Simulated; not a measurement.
# Al5InN6: from a guess to a relaxed structure, part 2 of 4

The task: take a trial cell of Al5InN6 to zero force and stress.

DFT PBE, scalar-relativistic, plane waves, PAW.

## (4) Coarse relaxation

File input.yaml:

```yaml
crystal:
  lattice:
    - [3.39020407, 0.0, 0.0]
    - [-1.69510203, 2.93600285, 0.0]
    - [0.0, 0.0, 16.60854019]
  atoms:
    - { symbol: Al, position: [0.0, 0.0, 0.0] }
    - { symbol: Al, position: [0.33333333, 0.66666667, 0.83333333] }
    - { symbol: Al, position: [0.66666667, 0.33333333, 0.66666667] }
    - { symbol: Al, position: [0.33333333, 0.66666667, 0.33333333] }
    - { symbol: Al, position: [0.66666667, 0.33333333, 0.16666667] }
    - { symbol: In, position: [0.0, 0.0, 0.5] }
    - { symbol: "N", position: [0.66666667, 0.33333333, 0.91666667] }
    - { symbol: "N", position: [0.0, 0.0, 0.75] }
    - { symbol: "N", position: [0.33333333, 0.66666667, 0.58333333] }
    - { symbol: "N", position: [0.66666667, 0.33333333, 0.41666667] }
    - { symbol: "N", position: [0.0, 0.0, 0.25] }
    - { symbol: "N", position: [0.33333333, 0.66666667, 0.08333333] }
basis:
  ecutwfc: 420
kpoints:
  mp_grid: { grid: [6, 6, 1] }
hamiltonian:
  xc: pbe
scf:
  occupations: { method: gaussian, width: 0.1 }
  lower_state_search: "off"
output:
  forces: true
  stress: true
  eigenvalues: true
relax:
  adjacent_minimum: "off"
  f_tol: 0.04
  max_steps: 70
  cell: { stress_tol: 0.4 }
```

Launch:

```console
$ dft run input.yaml --threads 1 --pin off --max-ram 2560MiB --backend cpu --events-out ev --progress --plain --runs-dir out
```

The log of the run:

```text
Warning: RAYON_NUM_THREADS=1 ignored (pool sized by the plan → 1); use --threads N
Engine: dft, aarch64-unknown-linux-gnu
Pseudopotentials: kind: paw
Pseudopotential: Al, paw, valence charge 3, recommended cutoff 420 eV (normal), Al.paw
Pseudopotential: In, paw, valence charge 13, recommended cutoff 420 eV (normal), In.paw
Pseudopotential: N, paw, valence charge 5, recommended cutoff 420 eV (normal), N.paw
Functional definition: PBE
  parameter kappa = 0.804
  parameter beta = 0.06672455060314922
  exchange = pbe_x(kappa = kappa, mu = beta*pi^2/3)
  correlation = pbe_c(beta = beta)
Crystal: 12 atoms, lattice volume = 165.316 Å³
Basis set: ecut = 420 eV, 3223 PW (Γ), exchange–correlation on 48×48×240 points (8 copies of the dense FFT grid, shifted against one another)
Bands: 41, of which v1, the nominal top of the filled ones, is band 29 counted from 1 (28 counted from 0)
Symmetry: 12 space group operations
Space group: P-3m1 (ITA 164), of the structure as read, at distance tolerance 5.5e-5 Å
k-points: 7 of 36
Non-local potential: Al, projectors of the file, l = 0: 2, l = 1: 2, l = 2: 1
Non-local potential: In, projectors of the file, l = 0: 2, l = 1: 2, l = 2: 2, l = 3: 2
Non-local potential: N, projectors of the file, l = 0: 2, l = 1: 2, l = 2: 1
PAW form: soft (Blöchl's): semilocal exchange-correlation on the pseudo side does not see the compensation charge
PAW one-centre angular grid: Al, 110 points (default); XC on 64 Gauss nodes
PAW one-centre angular grid: In, 590 points (default); XC on 64 Gauss nodes
PAW one-centre angular grid: N, 110 points (default); XC on 64 Gauss nodes
Initial density: superposition of atomic densities (neutral atoms: chi_scale 0, normalization atom), corrected by the library's trained network
Initial wavefunctions: pseudopotential atomic-orbital guess
Functional: x = pbe(κ = 0.804, μ = 0.2195149727645171), c = pbe(β = 0.06672455060314922)
SCF iter   1: F=—  HF=-10589.411462 eV  |F-HF|=—  |Δ(HF+E_count)|=         —  Δρ=1.72e-3  dr2=4.99e-2  ethr=1.77e-3  ⟨swp⟩=9.7  Hψ=1376  notcnv=0  defer=4
preconditioner: auto → Resta (q_TF=auto, 2.291 Å⁻¹)  ε∞=4.8  [insulator: Δε(μ)=0.576 eV  Ē_g=11.268 eV  σ=0.100 eV  W_gap=0.80  n_scr=42 (ndim 8)  ℏωp=22.0 eV  f_vac=0.000  D(μ)=1.35/eV (n_scr^D=6)  ε∞_Penn≈4.8]
SCF iter   2: F=—  HF=-10589.408341 eV  |F-HF|=—  |Δ(HF+E_count)|=   3.12e-3  Δρ=7.91e-4  dr2=1.10e-2  ethr=8.61e-5  ⟨swp⟩=1.0  Hψ=343  notcnv=0  defer=4
SCF iter   3: F=—  HF=-10589.407743 eV  |F-HF|=—  |Δ(HF+E_count)|=   5.99e-4  Δρ=2.42e-4  dr2=1.87e-4  ethr=1.90e-5  ⟨swp⟩=1.6  Hψ=254  notcnv=0  defer=4
SCF iter   4: F=—  HF=-10589.407729 eV  |F-HF|=—  |Δ(HF+E_count)|=   1.38e-5  Δρ=8.17e-5  dr2=1.99e-5  ethr=3.23e-7  ⟨swp⟩=2.0  Hψ=377  notcnv=0  defer=4
SCF iter   5: F=—  HF=-10589.407746 eV  |F-HF|=—  |Δ(HF+E_count)|=   1.75e-5  Δρ=3.00e-5  dr2=5.02e-6  ethr=3.43e-8  ⟨swp⟩=2.0  Hψ=387  notcnv=0  defer=4
SCF iter   6: F=-10589.407746 eV  HF=-10589.407746 eV  |F-HF|=4.04e-8  |Δ(HF+E_count)|=   5.22e-7  Δρ=4.27e-6  dr2=5.21e-8  ethr=1.72e-10  ⟨swp⟩=12.4  Hψ=1558  notcnv=0
SCF 1 converged in 6 iterations: F = -10589.407746 eV  dr2 = 5.21e-8
relax step   1: F+E_penalty+E_count = -10589.40774575 eV  Δ(F+E_penalty+E_count) = +0.000e0 eV  max|allowed force component| = 1.573e0 eV/Å  Δτ_max = 0.0000 Å  P = -37.772 GPa  Ω = 165.316 Å³  (6 SCF iters, dr2 threshold 1.00e-7 eV, accepted)
Crystal: 12 atoms, lattice volume = 142.291 Å³
Basis set: ecut = 420 eV, 2801 PW (Γ), exchange–correlation on 48×48×240 points (8 copies of the dense FFT grid, shifted against one another)
Initial density: handed on by an earlier stage of this run
Initial wavefunctions: those handed on with the density
iter 1 solved again at ethr=1.59e-3 eV; its pass at ethr=3.10e-3 eV (dr2=9.23e-1 eV) is discarded
SCF iter   1: F=—  HF=-10595.102937 eV  |F-HF|=—  |Δ(HF+E_count)|=         —  Δρ=2.02e-2  dr2=9.18e-1  ethr=1.59e-3  ⟨swp⟩=1.7  Hψ=1446  notcnv=0
preconditioner: auto → Resta (q_TF=auto, 2.349 Å⁻¹)  ε∞=4.5  [insulator: Δε(μ)=1.023 eV  Ē_g=12.669 eV  σ=0.100 eV  W_gap=1.00  n_scr=28 (ndim 8)  ℏωp=23.7 eV  f_vac=0.000  D(μ)=0.00/eV (n_scr^D=0)  ε∞_Penn≈4.5]
SCF iter   2: F=—  HF=-10594.923089 eV  |F-HF|=—  |Δ(HF+E_count)|=   1.80e-1  Δρ=7.65e-3  dr2=2.00e-1  ethr=1.58e-3  ⟨swp⟩=2.9  Hψ=469  notcnv=0
SCF iter   3: F=—  HF=-10594.884451 eV  |F-HF|=—  |Δ(HF+E_count)|=   3.86e-2  Δρ=2.05e-3  dr2=1.40e-2  ethr=3.45e-4  ⟨swp⟩=2.7  Hψ=429  notcnv=0  defer=12
SCF iter   4: F=—  HF=-10594.882129 eV  |F-HF|=—  |Δ(HF+E_count)|=   2.32e-3  Δρ=3.54e-4  dr2=3.01e-4  ethr=2.41e-5  ⟨swp⟩=1.9  Hψ=300  notcnv=0  defer=12
SCF iter   5: F=—  HF=-10594.881973 eV  |F-HF|=—  |Δ(HF+E_count)|=   1.56e-4  Δρ=1.06e-4  dr2=1.68e-5  ethr=5.19e-7  ⟨swp⟩=2.4  Hψ=409  notcnv=0  defer=24
SCF iter   6: F=-10594.881969 eV  HF=-10594.881969 eV  |F-HF|=3.43e-7  |Δ(HF+E_count)|=   3.64e-6  Δρ=2.22e-5  dr2=7.52e-7  ethr=2.07e-9  ⟨swp⟩=13.1  Hψ=1651  notcnv=0
SCF 2 converged in 6 iterations: F = -10594.881969 eV  dr2 = 7.52e-7
relax step   2: F+E_penalty+E_count = -10594.88196862 eV  Δ(F+E_penalty+E_count) = -5.474e0 eV  max|allowed force component| = 1.722e0 eV/Å  Δτ_max = 0.0643 Å  P = -32.880 GPa  Ω = 142.291 Å³  energy of the carried Pulay correction = +5.457e-2 eV  (6 SCF iters, dr2 threshold 1.20e-6 eV, accepted)
Crystal: 12 atoms, lattice volume = 121.721 Å³
Basis set: ecut = 420 eV, 2379 PW (Γ), exchange–correlation on 48×48×240 points (8 copies of the dense FFT grid, shifted against one another)
iter 1 solved again at ethr=1.58e-3 eV; its pass at ethr=3.10e-3 eV (dr2=9.16e-1 eV) is discarded
SCF iter   1: F=—  HF=-10598.883088 eV  |F-HF|=—  |Δ(HF+E_count)|=         —  Δρ=2.42e-2  dr2=9.13e-1  ethr=1.58e-3  ⟨swp⟩=1.6  Hψ=1615  notcnv=0
preconditioner: auto → Resta (q_TF=auto, 2.411 Å⁻¹)  ε∞=4.3  [insulator: Δε(μ)=2.358 eV  Ē_g=14.062 eV  σ=0.100 eV  W_gap=1.00  n_scr=28 (ndim 8)  ℏωp=25.6 eV  f_vac=0.000  D(μ)=0.00/eV (n_scr^D=0)  ε∞_Penn≈4.3]
SCF iter   2: F=—  HF=-10598.667310 eV  |F-HF|=—  |Δ(HF+E_count)|=   2.16e-1  Δρ=8.99e-3  dr2=1.77e-1  ethr=1.57e-3  ⟨swp⟩=3.1  Hψ=510  notcnv=0
SCF iter   3: F=—  HF=-10598.625064 eV  |F-HF|=—  |Δ(HF+E_count)|=   4.22e-2  Δρ=2.36e-3  dr2=1.51e-2  ethr=3.05e-4  ⟨swp⟩=3.0  Hψ=478  notcnv=0  defer=6
SCF iter   4: F=—  HF=-10598.622357 eV  |F-HF|=—  |Δ(HF+E_count)|=   2.71e-3  Δρ=4.34e-4  dr2=4.72e-4  ethr=2.60e-5  ⟨swp⟩=1.4  Hψ=341  notcnv=0  defer=7
SCF iter   5: F=—  HF=-10598.622178 eV  |F-HF|=—  |Δ(HF+E_count)|=   1.79e-4  Δρ=1.62e-4  dr2=3.83e-5  ethr=8.14e-7  ⟨swp⟩=2.1  Hψ=362  notcnv=0  defer=7
SCF iter   6: F=—  HF=-10598.622169 eV  |F-HF|=—  |Δ(HF+E_count)|=   8.89e-6  Δρ=3.28e-5  dr2=1.29e-6  ethr=6.60e-8  ⟨swp⟩=2.0  Hψ=374  notcnv=0  defer=7
SCF iter   7: F=-10598.622169 eV  HF=-10598.622169 eV  |F-HF|=2.38e-8  |Δ(HF+E_count)|=   1.18e-7  Δρ=6.37e-6  dr2=4.32e-8  ethr=2.07e-9  ⟨swp⟩=11.4  Hψ=1466  notcnv=0
SCF 3 converged in 7 iterations: F = -10598.622169 eV  dr2 = 4.32e-8
relax step   3: F+E_penalty+E_count = -10598.62216913 eV  Δ(F+E_penalty+E_count) = -3.740e0 eV  max|allowed force component| = 1.210e0 eV/Å  Δτ_max = 0.0947 Å  P = -17.088 GPa  Ω = 121.721 Å³  energy of the carried Pulay correction = +1.108e-1 eV  (7 SCF iters, dr2 threshold 1.20e-6 eV, accepted)
[... 13 lines left out ...]
relax step   4: F+E_penalty+E_count = -10599.53525966 eV  Δ(F+E_penalty+E_count) = -9.131e-1 eV  max|allowed force component| = 1.011e0 eV/Å  Δτ_max = 0.1987 Å  P = +8.444 GPa  Ω = 106.652 Å³  energy of the carried Pulay correction = +1.573e-1 eV  (7 SCF iters, dr2 threshold 1.20e-6 eV, accepted)
[... 11 lines left out ...]
relax step   5: F+E_penalty+E_count = -10599.65338200 eV  Δ(F+E_penalty+E_count) = -1.181e-1 eV  max|allowed force component| = 1.916e-1 eV/Å  Δτ_max = 0.0471 Å  P = -0.429 GPa  Ω = 110.621 Å³  energy of the carried Pulay correction = +1.446e-1 eV  (6 SCF iters, dr2 threshold 1.20e-6 eV, accepted)
[... 11 lines left out ...]
relax step   6: F+E_penalty+E_count = -10599.65725850 eV  Δ(F+E_penalty+E_count) = -3.876e-3 eV  max|allowed force component| = 1.017e-2 eV/Å  Δτ_max = 0.0125 Å  P = -0.063 GPa  Ω = 110.444 Å³  energy of the carried Pulay correction = +1.451e-1 eV  (6 SCF iters, dr2 threshold 1.20e-6 eV, accepted)
[... 13 lines left out ...]
relax step   7: F+E_penalty+E_count = -10599.65761451 eV  Δ(F+E_penalty+E_count) = -3.560e-4 eV  max|allowed force component| = 3.608e-3 eV/Å  Δτ_max = 0.0004 Å  P = +0.002 GPa  Ω = 110.415 Å³  energy of the carried Pulay correction = +1.452e-1 eV  (6 SCF iters, dr2 threshold 7.85e-7 eV, accepted)
[... 12 lines left out ...]
relax step   8: F+E_penalty+E_count = -10599.62697379 eV  Δ(F+E_penalty+E_count) = +3.064e-2 eV  max|allowed force component| = 4.267e-3 eV/Å  Δτ_max = 0.0000 Å  P = -0.487 GPa  Ω = 110.415 Å³  stress off target by 5.06e-1 GPa  SCF on the basis re-selected at this cell (its energy is not comparable with the rows above)  (6 SCF iters)
[... 13 lines left out ...]
relax step   9: F+E_penalty+E_count = -10599.62811362 eV  Δ(F+E_penalty+E_count) = -1.140e-3 eV  max|allowed force component| = 2.564e-3 eV/Å  Δτ_max = 0.0006 Å  P = +0.018 GPa  Ω = 110.178 Å³  energy of the carried Pulay correction = +7.866e-4 eV  (6 SCF iters, dr2 threshold 6.40e-7 eV, accepted)
iter 1 solved again at ethr=2.29e-8 eV; its pass at ethr=3.10e-3 eV (dr2=1.33e-5 eV) is discarded
SCF iter   1: F=—  HF=-10599.626711 eV  |F-HF|=—  |Δ(HF+E_count)|=         —  Δρ=2.17e-5  dr2=6.79e-8  ethr=2.29e-8  ⟨swp⟩=3.3  Hψ=2374  notcnv=0
preconditioner: auto → none  [insulator: Δε(μ)=2.853 eV  Ē_g=14.858 eV  σ=0.100 eV  W_gap=1.00  n_scr=10 (ndim 8)  ℏωp=26.9 eV  f_vac=0.000  D(μ)=0.00/eV (n_scr^D=0)  ε∞_Penn≈4.3]
SCF iter   2: F=—  HF=-10599.626824 eV  |F-HF|=—  |Δ(HF+E_count)|=   1.14e-4  Δρ=1.05e-5  dr2=1.38e-8  ethr=1.17e-10  ⟨swp⟩=2.0  Hψ=490  notcnv=0
iter 3 did not close the SCF: its close was put off for the readings that it lacked (scf_convergence_deferred on its scf_iter line)
SCF iter   3: F=-10599.626824 eV  HF=-10599.626824 eV  |F-HF|=1.84e-9  |Δ(HF+E_count)|=   6.68e-8  Δρ=2.18e-6  dr2=1.52e-9  ethr=2.39e-11  ⟨swp⟩=2.0  Hψ=479  notcnv=0
iter 4 did not close the SCF: its close was put off for the readings that it lacked (scf_convergence_deferred on its scf_iter line)
SCF iter   4: F=-10599.626824 eV  HF=-10599.626824 eV  |F-HF|=3.27e-11  |Δ(HF+E_count)|=   2.53e-9  Δρ=3.80e-7  dr2=1.35e-10  ethr=2.62e-12  ⟨swp⟩=2.0  Hψ=436  notcnv=0
iter 5 did not close the SCF: its close was put off for the readings that it lacked (scf_convergence_deferred on its scf_iter line)
SCF iter   5: F=-10599.626824 eV  HF=-10599.626824 eV  |F-HF|=7.28e-12  |Δ(HF+E_count)|=  3.27e-11  Δρ=1.58e-7  dr2=1.44e-11  ethr=1.00e-12  ⟨swp⟩=1.0  Hψ=287  notcnv=0
SCF iter   6: F=-10599.626824 eV  HF=-10599.626824 eV  |F-HF|=1.82e-12  |Δ(HF+E_count)|=  7.28e-12  Δρ=3.52e-8  dr2=1.27e-12  ethr=1.00e-12  ⟨swp⟩=3.7  Hψ=780  notcnv=0
SCF 10 converged in 6 iterations: F = -10599.626824 eV  dr2 = 1.27e-12
relax step  10: F+E_penalty+E_count = -10599.62682447 eV  Δ(F+E_penalty+E_count) = +1.289e-3 eV  max|allowed force component| = 2.555e-3 eV/Å  Δτ_max = 0.0000 Å  P = +0.008 GPa  Ω = 110.178 Å³  stress off target by 1.01e-2 GPa  SCF on the basis re-selected at this cell (its energy is not comparable with the rows above)  (6 SCF iters)
basis re-selected at this cell: Δ(F+E_penalty+E_count) = +1.289e-3 eV, ΔP = -0.009 GPa vs the last step (what re-selecting the basis moved, of the pressure what is left beyond the Pulay correction that the steps carried, after the strain that the cell walked since its last selection, with what the two solves' SCF thresholds leave and, on support functions, any second-order correction that the steps lacked; it is no measure of the basis error at this ecutwfc). This SCF's stress stands 1.01e-2 GPa from its target on what of the cell is left free (relax.cell.stress_tol is 4.00e-1 GPa) and its largest allowed force component is 2.55e-3 eV/Å (relax.f_tol is 4.00e-2 eV/Å): within both
SCF converged after 6 iterations
Free energy (F): -10599.626824 eV
Harris-Foulkes:  -10599.626824 eV  (|F-HF|=1.82e-12)
Internal energy: -10599.626824 eV  (E = F + TS)
E sigma→0 (E₀):  -10599.626824 eV
Fermi energy:    12.813651 eV
--- Per-component energies (eV) ---
  E_band       = 227.903899
  E_kinetic    = 1180.384666
  E_local      = -3223.317533  (includes V_loc(G=0)·N_el)
  E_nonlocal   = 686.395909
  E_hartree    = 1374.188733
  E_xc         = -787.997659
  E_vxc        = -721.395465  (∫ρ·V_xc dr)
  E_paw        = -7259.349479  (= ΣΔE_a)
  E_vpaw       = -442.541714  (= ΣTr[D̂ρ^β])
  E_aug_tail   = 0.000605  (compensation charges beyond the density's cutoff)
  E_ewald      = -2569.932066
  E_smearing   = -0.000000  (= −TS)
  E_closure    = 0.000000  (closes the sum)
  Σ components = -10599.626824   (vs F -10599.626824, Δ=0.00e0)
--- Forces (eV/Å), atoms counted from 1 ---
  atom   1  Al     0.00000000     0.00000000     0.00000000
  atom   2  Al     0.00000000    -0.00000000     0.00040021
  atom   3  Al    -0.00000000     0.00000000     0.00255495
  atom   4  Al     0.00000000    -0.00000000    -0.00255495
  atom   5  Al    -0.00000000     0.00000000    -0.00040021
  atom   6  In     0.00000000     0.00000000     0.00000000
  atom   7  N     -0.00000000     0.00000000    -0.00013652
  atom   8  N      0.00000000    -0.00000000    -0.00027638
  atom   9  N     -0.00000000     0.00000000    -0.00122251
  atom  10  N      0.00000000    -0.00000000     0.00122251
  atom  11  N     -0.00000000     0.00000000     0.00027638
  atom  12  N      0.00000000    -0.00000000     0.00013652
  max |Σ_I F_I| component: 3.43e-18 eV/Å
--- Stress (GPa, compression-positive) ---
        0.010069       0.000000       0.000000
        0.000000       0.010069      -0.000000
        0.000000       0.000000       0.004486
  P = ⅓ Tr σ = 0.0082 GPa (0.082 kbar)
--- Band table (eV; the first three rows and the last of 7) ---
  k-point 0: bands = ["-5.5292", "-5.0653", "-4.9555", "-3.7433", "-3.5340", "-3.0266", "-2.9682", "-2.9682", "-2.5192", "-2.3574", "-2.3574", "3.3878", "5.2353", "5.4131", "8.6355", "8.9798", "10.3298", "10.3298", "10.4512", "10.4512", "10.7823", "10.7823", "10.9200", "10.9200", "11.2655", "11.2655", "11.3096", "11.3880", "11.3880", "14.4695", "16.7390", "16.8261", "16.9647", "17.2092", "17.2656", "20.1337", "21.6329", "21.6329", "22.0710", "22.2758", "22.2758"]
  k-point 1: bands = ["-5.0706", "-4.6964", "-4.5164", "-3.7237", "-3.1854", "-2.9874", "-2.8307", "-2.7813", "-2.5622", "-2.3999", "-1.7666", "3.8485", "5.4205", "5.7789", "7.8548", "8.2763", "8.5286", "8.9234", "9.2540", "9.5916", "9.7808", "9.9521", "10.0310", "10.2594", "10.4137", "10.7583", "10.9128", "11.2208", "11.2455", "15.0928", "17.8336", "18.0301", "18.1852", "18.3484", "18.6663", "19.7879", "20.2810", "20.4922", "20.7011", "21.1232", "21.4066"]
  k-point 2: bands = ["-4.3719", "-3.7940", "-3.4512", "-3.1573", "-3.0977", "-2.4996", "-2.4671", "-2.3689", "-2.3125", "-1.9475", "-0.8494", "4.7029", "4.9829", "5.4055", "5.5247", "6.1497", "6.3406", "6.7566", "7.6553", "8.2680", "8.9858", "9.3112", "9.4536", "9.5003", "10.2395", "10.2983", "10.3780", "10.4195", "10.8436", "14.8300", "16.4634", "16.8773", "17.2802", "18.0430", "18.3225", "18.4049", "19.0030", "19.8465", "20.4540", "21.2952", "21.7914"]
  k-point 6: bands = ["-3.7995", "-3.7995", "-2.7431", "-2.7431", "-2.4214", "-1.8642", "-1.8642", "-1.8567", "-1.8446", "-0.6804", "-0.6804", "5.0096", "5.0096", "5.0353", "5.5864", "5.5864", "5.7489", "5.8749", "6.1072", "6.1072", "6.9668", "7.2283", "7.2283", "8.9516", "8.9516", "8.9939", "9.7435", "9.7435", "9.7610", "15.6995", "16.5396", "16.5396", "18.5343", "18.7732", "18.7732", "19.7765", "19.7765", "20.6331", "21.1499", "21.1499", "21.2165"]
--- Relaxed structure (8 steps of the walk, 8 accepted, 2 SCFs on fresh bases) ---
  F+E_penalty+E_count = -10599.62682447 eV   max|allowed force component| = 2.555e-3 eV/Å   (the final SCF, on the basis selected at the relaxed cell)
  cell:  # Å, volume = 110.1776 Å³
    - [2.952248561820917, -2.5138331233531284e-9, -5.439450273027888e-17]
    - [-1.4761242787334152, 2.556722254079905, 3.0814879110195774e-33]
    - [-2.664775530591519e-16, -1.5385088668915405e-16, 14.596778461506313]
  atoms:
    - { symbol: Al, position: [1.248362364394979e-32, 5.10428833710182e-33, 1.1289665313476702e-19] }
    - { symbol: Al, position: [0.33333333333333337, 0.6666666666666665, 0.8395918120487197] }
    - { symbol: Al, position: [0.6666666666666666, 0.3333333333333333, 0.6789805574767415] }
    - { symbol: Al, position: [0.33333333333333337, 0.6666666666666666, 0.32101944252325854] }
    - { symbol: Al, position: [0.6666666666666667, 0.33333333333333326, 0.16040818795128042] }
    - { symbol: In, position: [0.0, -1.8488927466117464e-32, 0.5] }
    - { symbol: N, position: [0.6666666666666666, 0.3333333333333333, 0.919819190384732] }
    - { symbol: N, position: [3.985397466593005e-18, 1.9926987332964963e-18, 0.7595187009027881] }
    - { symbol: N, position: [0.3333333333333333, 0.6666666666666666, 0.6026386264712476] }
    - { symbol: N, position: [0.6666666666666666, 0.33333333333333326, 0.3973613735287524] }
    - { symbol: N, position: [-3.9853974665929864e-18, -1.9926987332965025e-18, 0.24048129909721186] }
    - { symbol: N, position: [0.3333333333333333, 0.6666666666666666, 0.08018080961526776] }
```

Run time: 36 s. Hardware: 1 thread of Arm Neoverse V2, shared host; peak memory 0.41 GiB.

The steps of the relaxation:

| step | E - E(step 1) (eV/cell) | largest force component (eV/Å) | pressure (GPa) | volume (Å³) |
| --- | --- | --- | --- | --- |
| 1 | 0.0000 | 1.5732 | -37.77 | 165.32 |
| 2 | -5.4742 | 1.7217 | -32.88 | 142.29 |
| 3 | -9.2144 | 1.2101 | -17.09 | 121.72 |
| 4 | -10.1275 | 1.0106 | 8.44 | 106.65 |
| 5 | -10.2456 | 0.1916 | -0.43 | 110.62 |
| 6 | -10.2495 | 0.0102 | -0.06 | 110.44 |
| 7 | -10.2499 | 0.0036 | 0.00 | 110.41 |
| 8 | -10.2192 | 0.0043 | -0.49 | 110.41 |
| 9 | -10.2204 | 0.0026 | 0.02 | 110.18 |
| 10 | -10.2191 | 0.0026 | 0.01 | 110.18 |

Step 1 is the start. Steps 8, 10 each repeat the geometry before them on a plane-wave basis chosen anew, so the energy can jump there without any move.

|  | before | after | change |
| --- | --- | --- | --- |
| a (Å) | 3.390 | 2.952 | -12.9 % |
| b (Å) | 3.390 | 2.952 | -12.9 % |
| c (Å) | 16.609 | 14.597 | -12.1 % |
| volume (Å³/atom) | 13.78 | 9.18 | -33.4 % |
| shortest distance (Å) | 2.397 | 2.036 | -15.1 % |
| space group (0.01 Å) | P-3m1 | P-3m1 | same |

The run keeps the 12 symmetry operations of the start, so it could not have lowered the symmetry.

(Continued in part 3 of 4.)
